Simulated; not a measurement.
# CH10OSi2: the cost of one run

Computed with an electronic-structure code, Gaussian basis. Level: PBE0-D4, def2-SVP first, then def2-TZVP.

152 further runs of the same task are left out: 152 set aside as unsound or not needed.

## (1) The starting structure

The guess: 14 atoms, charge 0, spin multiplicity 1.

Atoms are counted from 1 here; the program's logs count them from 0.

Bond lengths: Si1–H3 1.460 Å, Si1–H4 1.486 Å, Si1–H5 1.470 Å, Si1–O7 1.868 Å, Si2–H9 1.469 Å, Si2–H10 1.484 Å, Si2–H11 1.465 Å, H6–O7 1.125 Å, O7–C8 1.433 Å, C8–H12 1.087 Å, C8–H13 1.091 Å, C8–H14 1.090 Å. Angles: H3–Si1–H4 103.5°, H3–Si1–H5 111.7°, H3–Si1–O7 103.9°, H4–Si1–H5 97.2°, H4–Si1–O7 87.1°, H5–Si1–O7 141.8°, H9–Si2–H10 102.7°, H9–Si2–H11 105.8°, H10–Si2–H11 102.3°, Si1–O7–H6 91.2°, Si1–O7–C8 133.0°, H6–O7–C8 132.4°, O7–C8–H12 107.4°, O7–C8–H13 110.2°, O7–C8–H14 109.4°, H12–C8–H13 109.6°, H12–C8–H14 109.9°, H13–C8–H14 110.2°.

Geometry (Å):

```xyz
14

Si   -1.24140   -0.37940   -0.00180
Si    0.53620   -0.84970    1.89290
H    -1.11140   -1.67490   -0.66200
H    -2.03740    0.42450   -0.96600
H    -2.24010   -0.41550    1.07670
H     0.88640    0.13100    0.23070
O     0.25390    0.57480   -0.58740
C     0.58570    1.20270   -1.83170
H     0.26700    0.05050    3.02220
H     2.01570   -0.96610    1.91510
H     0.11290   -2.18040    2.33440
H    -0.34770    1.48410   -2.31330
H     1.13270    0.50740   -2.47020
H     1.18740    2.09110   -1.63930
```

Distances that are to change: Si1–O7 1.87 Å, Si2–H6 1.96 Å, Si1–Si2 2.64 Å, H6–O7 1.13 Å.

## (2) Constrained relaxation of the guess

Contents of hold/in.yaml:

```yaml
crystal:
  periodic: [false, false, false]
  atoms:
    - {symbol: Si, position_ang: [-1.241400, -0.379400, -0.001800]}
    - {symbol: Si, position_ang: [0.536200, -0.849700, 1.892900]}
    - {symbol: H, position_ang: [-1.111400, -1.674900, -0.662000]}
    - {symbol: H, position_ang: [-2.037400, 0.424500, -0.966000]}
    - {symbol: H, position_ang: [-2.240100, -0.415500, 1.076700]}
    - {symbol: H, position_ang: [0.886400, 0.131000, 0.230700]}
    - {symbol: O, position_ang: [0.253900, 0.574800, -0.587400]}
    - {symbol: C, position_ang: [0.585700, 1.202700, -1.831700]}
    - {symbol: H, position_ang: [0.267000, 0.050500, 3.022200]}
    - {symbol: H, position_ang: [2.015700, -0.966100, 1.915100]}
    - {symbol: H, position_ang: [0.112900, -2.180400, 2.334400]}
    - {symbol: H, position_ang: [-0.347700, 1.484100, -2.313300]}
    - {symbol: H, position_ang: [1.132700, 0.507400, -2.470200]}
    - {symbol: H, position_ang: [1.187400, 2.091100, -1.639300]}
basis:
  gaussian: {orbitals: def2-SVP}
hamiltonian: {xc: pbe0, dispersion: d4}
relax: {f_tol: 0.04, max_steps: 150, escape_saddle: false, constraints: [{distance: [0, 6]}, {distance: [1, 5]}, {distance: [0, 1]}, {distance: [5, 6]}]}
```

Launch:

```console
dft run in.yaml --threads 8 --pin off --events-out ev --progress --plain --max-ram 19148MiB
```

**Question.** How long does this run take on 8 threads of Arm Neoverse V1, shared host?

About 8.5 s.
